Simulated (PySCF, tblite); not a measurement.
**2-bromoacrolein (C₃H₃BrO): isotopologues and vibrational averages**

Aim: rotational constants, zero-point energies and shieldings of isotopologues of 2-bromoacrolein (C₃H₃BrO) (`C=C(Br)C=O`).

Programs: PySCF 2.14.0 with density-fitted response routines of our own, and tblite 0.8.0. All values are computed, except where a source is named. Atoms count from 0 throughout.

### 1 The starting structure

8 atoms, charge 0, multiplicity 1; geometry from: force field or distance geometry start.

Bonds of the start (Å): C0–C1 1.39, C0–H5 1.04, C0–H6 1.08, C1–Br2 1.89, C1–C3 1.45, C3–H7 1.05, C3–O4 1.29.

### 2 GFN2-xTB relaxation, lowest of a short conformer search

What the job is given:

```
{"job": {"xc": "GFN2-xTB", "basis": "xTB", "kind": "relax"}, "charge": 0, "multiplicity": 1}
C      1.140500    -0.390900     0.298200
C      0.048600     0.449300     0.126200
Br     0.105200     2.225200     0.784300
C     -1.150900    -0.047700    -0.517400
O     -1.206600    -1.281900    -0.875800
H      2.019900    -0.078000     0.760200
H      1.084700    -1.400000    -0.068700
H     -2.005200     0.561600    -0.605200
```

On the command line:

```sh
$ OMP_NUM_THREADS=1 python ens_run.py task.json out
```

One launch serves the whole session.

Log:

```text
step      E/eV     max force
  0    -436.04413    5.551
  1    -436.21947    5.547
  2    -436.38455    1.511
  3    -436.40334    0.596
  4    -436.41094    0.401
  5    -436.41720    0.388
  6    -436.43065    0.239
  7    -436.43356    0.234
  8    -436.44083    0.196
  9    -436.44318    0.178
 10    -436.44508    0.137
 11    -436.44638    0.144
 12    -436.44763    0.101
 13    -436.44827    0.070
 14    -436.44862    0.051
 15    -436.44892    0.062
 16    -436.44924    0.062
 17    -436.44951    0.044
 18    -436.44970    0.037
 19    -436.44984    0.033
 20    -436.44999    0.045
 21    -436.45012    0.036
 22    -436.45017    0.017
 23    -436.45019    0.011
 24    -436.45020    0.015
 25    -436.45022    0.015
 26    -436.45022    0.009
 27    -436.45023    0.005
 28    -436.45023    0.004
```

The energy fell by 0.406 eV, and the atoms moved 0.08 Å (root mean square).

### 3 Tight optimisation and Hessian

What the job is given:

```
{"job": {"xc": "B3LYP", "basis": "pcSseg-1", "grid": 2, "temperatures": [298.15, 500], "kind": "geom"}, "charge": 0, "multiplicity": 1}
C      1.156577    -0.388193     0.304676
C      0.078369     0.371558     0.139927
Br     0.025219     2.178860     0.726896
C     -1.159966    -0.109997    -0.504679
O     -1.299540    -1.225753    -0.922205
H      2.057352    -0.032652     0.773806
H      1.135669    -1.407636    -0.045362
H     -1.957451     0.651463    -0.571320
```

Log:

```text
step   0  E = -75245.1671641 eV  max force = 0.63053
step   1  E = -75245.1830845 eV  max force = 0.09046
step   2  E = -75245.1833188 eV  max force = 0.00901
step   3  E = -75245.1833293 eV  max force = 0.00210
step   4  E = -75245.1833294 eV  max force = 0.00051
step   5  E = -75245.1833294 eV  max force = 0.00051
step   6  E = -75245.1833294 eV  max force = 0.00050
harmonic wavenumbers (cm-1): 120.2 233.3 334.3 401.9 408.6 691.8 722.1 936.9 971.0 1027.2 1136.6 1394.9 1406.7 1646.8 1790.2 2944.8 3143.0 3243.9
```

Wall time 8.4 min (1 thread of Arm Neoverse V1, shared host); peak memory 0.66 GiB.

### 4 Displacements along the modes, parent

What the job is given:

```
{"job": {"xc": "B3LYP", "basis": "pcSseg-1", "grid": 2, "temperatures": [298.15, 500], "kind": "vib", "mass_numbers": [12, 12, 79, 12, 16, 1, 1, 1]}, "charge": 0, "multiplicity": 1}
C      1.162977    -0.389366     0.307782
C      0.089190     0.379392     0.145690
Br     0.032152     2.198441     0.731002
C     -1.167276    -0.108483    -0.506926
O     -1.288808    -1.232117    -0.928377
H      2.072985    -0.035510     0.780609
H      1.117411    -1.415191    -0.052339
H     -1.982401     0.640484    -0.575702
```

Log:

```text
mode    cm-1    km/mol   phi_rrr   E(+)/cm-1  E(-)/cm-1
  1    120.16    13.32      -2.5      32.52      32.12
  2    233.26     5.05       6.6      42.38      41.90
  3    334.25     0.62      -8.4      60.24      60.86
  4    401.87    10.02     -54.5      70.43      74.35
  5    408.61    11.99       1.3      74.13      73.93
  6    691.84     0.20       0.6     128.59     127.96
  7    722.14    39.71     -55.2     128.32     132.30
  8    936.93    77.45     158.7     174.61     163.19
  9    971.03    33.36       0.5     176.64     177.05
 10   1027.23     0.82       0.2     186.18     186.35
 11   1136.56    48.68     -19.1     204.05     205.44
 12   1394.91    42.55      51.9     253.13     249.41
 13   1406.73     2.89      48.7     255.49     252.00
 14   1646.85    90.33    -375.6     283.40     310.43
 15   1790.15   105.88    -536.2     303.79     342.35
 16   2944.84    59.70    1968.9     606.62     465.36
 17   3142.95     1.62   -1365.1     519.50     617.60
 18   3243.86     1.31     663.7     610.89     563.23
```

Run time: 7.6 min. Hardware: 1 thread of Arm Neoverse V1, shared host; peak memory 0.63 GiB.

### 5 Displacements along the modes, 2H at atom 5

What the job is given:

```
{"job": {"xc": "B3LYP", "basis": "pcSseg-1", "grid": 2, "temperatures": [298.15, 500], "kind": "vib", "mass_numbers": [12, 12, 79, 12, 16, 2, 1, 1]}, "charge": 0, "multiplicity": 1}
C      1.162977    -0.389366     0.307782
C      0.089190     0.379392     0.145690
Br     0.032152     2.198441     0.731002
C     -1.167276    -0.108483    -0.506926
O     -1.288808    -1.232117    -0.928377
H      2.072985    -0.035510     0.780609
H      1.117411    -1.415191    -0.052339
H     -1.982401     0.640484    -0.575702
```

Log:

```text
mode    cm-1    km/mol   phi_rrr   E(+)/cm-1  E(-)/cm-1
  1    120.09    13.34      -2.4      32.36      31.97
  2    231.77     5.04      -6.1      41.66      42.09
  3    309.56     0.29      -0.4      56.10      56.12
  4    394.81    11.71       0.7      71.65      71.59
  5    398.91    10.02      53.1      73.77      69.95
  6    576.15     0.08      -1.0     105.45     106.01
  7    689.61    23.52     -48.1     122.78     126.24
  8    865.70    68.92      68.4     158.38     153.45
  9    900.91    25.60      -0.5     164.57     165.19
 10   1026.24     0.08       0.2     185.99     186.11
 11   1083.16    66.14     -98.9     191.59     198.71
 12   1271.78    37.74       0.8     229.53     229.37
 13   1405.95     4.94     -65.7     251.29     256.00
 14   1620.98    88.80     383.9     306.10     278.48
 15   1788.58   112.75    -552.3     302.96     342.67
 16   2368.20     0.19   -1177.6     386.79     471.38
 17   2944.84    59.73    1969.0     606.62     465.36
 18   3180.98     2.43    1940.9     647.73     508.46
```

It took 7.6 min on 1 thread of Arm Neoverse V1, shared host; peak memory 0.64 GiB.

### 6 Vibrational averages by isotopologue

What the job is given:

```
{"job": {"xc": "B3LYP", "basis": "pcSseg-1", "grid": 2, "temperatures": [298.15, 500], "kind": "iso"}, "charge": 0, "multiplicity": 1}
C      1.162977    -0.389366     0.307782
C      0.089190     0.379392     0.145690
Br     0.032152     2.198441     0.731002
C     -1.167276    -0.108483    -0.506926
O     -1.288808    -1.232117    -0.928377
H      2.072985    -0.035510     0.780609
H      1.117411    -1.415191    -0.052339
H     -1.982401     0.640484    -0.575702
```

Log:

```text
parent
  Be/MHz 8219.951 1719.831 1422.258
  B0/MHz 8129.434 1714.994 1415.875
  ZPE/cm-1 11277.1
  <sigma>(0 K)/ppm 43.003 23.371 1928.966 -16.356 -370.121 24.950 24.177 21.822
2H at atom 5
  Be/MHz 7461.311 1719.129 1397.205
  B0/MHz 7385.834 1714.272 1390.964
  ZPE/cm-1 10589.1
  <sigma>(0 K)/ppm 43.413 23.476 1931.266 -16.388 -370.084 25.039 24.192 21.822
```

Rotational constants (MHz) at equilibrium and in the ground state:

| isotopologue | Be | B0 | zero-point change (cm⁻¹) |
| --- | --- | --- | --- |
| parent | 8220.0, 1719.8, 1422.3 | 8129.4, 1715.0, 1415.9 | 0.0 |
| 2H at atom 5 | 7461.3, 1719.1, 1397.2 | 7385.8, 1714.3, 1391.0 | -688.0 |

Shieldings of the first species (ppm): at equilibrium, the vibrational parts at 0 K, and the averages:

| atom | equilibrium | anharmonic | harmonic | 0 K | 298.15 K | 500 K |
| --- | --- | --- | --- | --- | --- | --- |
| C0 | 46.97 | -0.06 | -3.90 | 43.00 | 42.89 | 42.57 |
| C1 | 27.29 | -1.61 | -2.31 | 23.37 | 22.52 | 21.31 |
| Br2 | 1977.75 | -12.61 | -36.18 | 1928.97 | 1921.67 | 1908.03 |
| C3 | -13.06 | 0.80 | -4.09 | -16.36 | -16.57 | -16.92 |
| O4 | -353.05 | 4.19 | -21.26 | -370.12 | -371.77 | -374.18 |
| H5 | 25.41 | -0.04 | -0.42 | 24.95 | 24.96 | 24.95 |
| H6 | 24.58 | -0.02 | -0.38 | 24.18 | 24.24 | 24.29 |
| H7 | 22.30 | 0.01 | -0.49 | 21.82 | 21.80 | 21.76 |

Isotope effects on the shieldings at 0 K (ppb; positive means more shielded):

| atom | 2H at atom 5 |
| --- | --- |
| C0 | 410 |
| C1 | 105 |
| Br2 | 2300 |
| C3 | -32 |
| O4 | 36 |
| H5 | 90 |
| H6 | 15 |
| H7 | 0 |

### 7 Tight optimisation and Hessian, conv 1e-09; grid 3

What the job is given:

```
{"job": {"xc": "B3LYP", "basis": "pcSseg-1", "grid": 3, "temperatures": [298.15, 500], "conv": 1e-09, "kind": "geom"}, "charge": 0, "multiplicity": 1}
C      1.156577    -0.388193     0.304676
C      0.078369     0.371558     0.139927
Br     0.025219     2.178860     0.726896
C     -1.159966    -0.109997    -0.504679
O     -1.299540    -1.225753    -0.922205
H      2.057352    -0.032652     0.773806
H      1.135669    -1.407636    -0.045362
H     -1.957451     0.651463    -0.571320
```

Log:

```text
step   0  E = -75245.1671640 eV  max force = 0.63046
step   1  E = -75245.1830923 eV  max force = 0.09056
step   2  E = -75245.1833266 eV  max force = 0.00907
step   3  E = -75245.1833373 eV  max force = 0.00208
step   4  E = -75245.1833374 eV  max force = 0.00061
step   5  E = -75245.1833374 eV  max force = 0.00061
step   6  E = -75245.1833374 eV  max force = 0.00060
harmonic wavenumbers (cm-1): 121.0 233.3 334.3 401.9 409.0 692.1 722.1 936.9 971.1 1027.4 1136.6 1395.0 1406.9 1646.7 1790.2 2944.6 3143.3 3243.9
```

It took 9.7 min on 1 thread of Arm Neoverse V1, shared host; peak memory 0.79 GiB.

### 8 Displacements along the modes, conv 1e-09; grid 3; parent

What the job is given:

```
{"job": {"xc": "B3LYP", "basis": "pcSseg-1", "grid": 3, "temperatures": [298.15, 500], "conv": 1e-09, "kind": "vib", "mass_numbers": [12, 12, 79, 12, 16, 1, 1, 1]}, "charge": 0, "multiplicity": 1}
C      1.162983    -0.389338     0.307726
C      0.089194     0.379424     0.145657
Br     0.032191     2.198386     0.731176
C     -1.167283    -0.108472    -0.506937
O     -1.288854    -1.232195    -0.928142
H      2.072973    -0.035502     0.780610
H      1.117417    -1.415157    -0.052402
H     -1.982392     0.640503    -0.575949
```

Log:

```text
mode    cm-1    km/mol   phi_rrr   E(+)/cm-1  E(-)/cm-1
  1    120.97    13.29      -0.5      32.33      31.76
  2    233.30     5.03       6.8      42.37      41.92
  3    334.29     0.61      -7.7      60.31      60.79
  4    401.85    10.02     -54.6      70.42      74.35
  5    408.97    12.03       1.4      74.09      73.88
  6    692.07     0.20       0.6     128.64     127.89
  7    722.11    39.74     -55.1     128.33     132.29
  8    936.93    77.53     158.5     174.62     163.20
  9    971.10    33.37       0.0     176.62     177.08
 10   1027.38     0.81      -0.1     186.16     186.34
 11   1136.56    48.71     -18.8     204.09     205.41
 12   1395.00    42.56      52.4     253.15     249.38
 13   1406.92     2.90      49.9     255.56     251.95
 14   1646.74    90.34    -375.7     283.41     310.43
 15   1790.22   105.87    -536.7     303.75     342.36
 16   2944.62    59.71    1968.9     606.60     465.34
 17   3143.33     1.62   -1365.3     519.42     617.54
 18   3243.86     1.31     665.5     610.92     563.17
```

Run time: 11 min. Hardware: 1 thread of Arm Neoverse V1, shared host; peak memory 0.78 GiB.

### 9 Displacements along the modes, conv 1e-09; grid 3; 2H at atom 5

What the job is given:

```
{"job": {"xc": "B3LYP", "basis": "pcSseg-1", "grid": 3, "temperatures": [298.15, 500], "conv": 1e-09, "kind": "vib", "mass_numbers": [12, 12, 79, 12, 16, 2, 1, 1]}, "charge": 0, "multiplicity": 1}
C      1.162983    -0.389338     0.307726
C      0.089194     0.379424     0.145657
Br     0.032191     2.198386     0.731176
C     -1.167283    -0.108472    -0.506937
O     -1.288854    -1.232195    -0.928142
H      2.072973    -0.035502     0.780610
H      1.117417    -1.415157    -0.052402
H     -1.982392     0.640503    -0.575949
```

Log:

```text
mode    cm-1    km/mol   phi_rrr   E(+)/cm-1  E(-)/cm-1
  1    120.90    13.30       0.5      31.61      32.18
  2    231.81     5.02      -6.2      41.67      42.09
  3    309.60     0.28      -1.0      56.05      56.18
  4    395.20    11.75       0.9      71.60      71.53
  5    398.90    10.02      53.0      73.76      69.94
  6    576.25     0.07       0.6     106.05     105.42
  7    689.59    23.54     -48.2     122.79     126.24
  8    865.69    68.95      68.3     158.38     153.46
  9    901.11    25.59      -0.9     164.53     165.25
 10   1026.40     0.07      -0.1     185.96     186.11
 11   1083.16    66.12     -98.7     191.61     198.69
 12   1271.83    37.73       0.1     229.47     229.40
 13   1406.13     4.92     -66.8     251.25     256.08
 14   1620.88    88.85     383.9     306.09     278.49
 15   1788.66   112.76    -552.6     302.93     342.68
 16   2368.36     0.20   -1177.7     386.76     471.33
 17   2944.62    59.73    1968.9     606.60     465.34
 18   3181.17     2.43    1941.1     647.72     508.42
```

Wall time 9.4 min (1 thread of Arm Neoverse V1, shared host); peak memory 0.66 GiB.

### 10 Vibrational averages by isotopologue, second settings

What the job is given:

```
{"job": {"xc": "B3LYP", "basis": "pcSseg-1", "grid": 3, "temperatures": [298.15, 500], "conv": 1e-09, "kind": "iso"}, "charge": 0, "multiplicity": 1}
C      1.162983    -0.389338     0.307726
C      0.089194     0.379424     0.145657
Br     0.032191     2.198386     0.731176
C     -1.167283    -0.108472    -0.506937
O     -1.288854    -1.232195    -0.928142
H      2.072973    -0.035502     0.780610
H      1.117417    -1.415157    -0.052402
H     -1.982392     0.640503    -0.575949
```

Log:

```text
parent
  Be/MHz 8220.39 1719.809 1422.256
  B0/MHz 8130.397 1714.942 1415.861
  ZPE/cm-1 11278.1
  <sigma>(0 K)/ppm 43.005 23.378 1929.002 -16.356 -370.086 24.950 24.177 21.822
2H at atom 5
  Be/MHz 7461.705 1719.107 1397.204
  B0/MHz 7386.517 1714.22 1390.947
  ZPE/cm-1 10590.1
  <sigma>(0 K)/ppm 43.412 23.479 1931.236 -16.390 -370.045 25.039 24.192 21.822
```

It took 30 min on 1 thread of Arm Neoverse V1, shared host; peak memory 0.79 GiB. This counts the runs that the step sums up.

Rotational constants (MHz) at equilibrium and in the ground state:

| isotopologue | Be | B0 | zero-point change (cm⁻¹) |
| --- | --- | --- | --- |
| parent | 8220.4, 1719.8, 1422.3 | 8130.4, 1714.9, 1415.9 | 0.0 |
| 2H at atom 5 | 7461.7, 1719.1, 1397.2 | 7386.5, 1714.2, 1390.9 | -688.0 |

Shieldings of the first species (ppm): at equilibrium, the vibrational parts at 0 K, and the averages:

| atom | equilibrium | anharmonic | harmonic | 0 K | 298.15 K | 500 K |
| --- | --- | --- | --- | --- | --- | --- |
| C0 | 46.96 | -0.06 | -3.90 | 43.01 | 42.89 | 42.58 |
| C1 | 27.30 | -1.61 | -2.31 | 23.38 | 22.53 | 21.34 |
| Br2 | 1977.81 | -12.62 | -36.19 | 1929.00 | 1921.66 | 1907.98 |
| C3 | -13.06 | 0.79 | -4.08 | -16.36 | -16.57 | -16.91 |
| O4 | -353.06 | 4.17 | -21.20 | -370.09 | -371.71 | -374.10 |
| H5 | 25.41 | -0.04 | -0.42 | 24.95 | 24.96 | 24.95 |
| H6 | 24.58 | -0.02 | -0.38 | 24.18 | 24.24 | 24.29 |
| H7 | 22.30 | 0.01 | -0.49 | 21.82 | 21.80 | 21.76 |

Isotope effects on the shieldings at 0 K (ppb; positive means more shielded):

| atom | 2H at atom 5 |
| --- | --- |
| C0 | 407 |
| C1 | 100 |
| Br2 | 2234 |
| C3 | -33 |
| O4 | 41 |
| H5 | 90 |
| H6 | 15 |
| H7 | 0 |

### 11 Results

| quantity | value |
| --- | --- |
| point group | Cs |
| B0 of the first species | 8129.4, 1715.0, 1415.9 MHz |
| zero-point energy | 11277 cm⁻¹ |
| zero-point change of σ(Br2) | -48.79 ppm |

In words: Zero-point motion changes the shielding of Br2 most, by -48.79 ppm. The largest secondary isotope effect is 2300 ppb on Br2, 3 bonds from the change (2H at atom 5). The lowest mode is soft, where perturbation theory is least sure. Internal rotors are held in one well. Spin-orbit coupling is left out, which matters at and beside the heavy atoms.
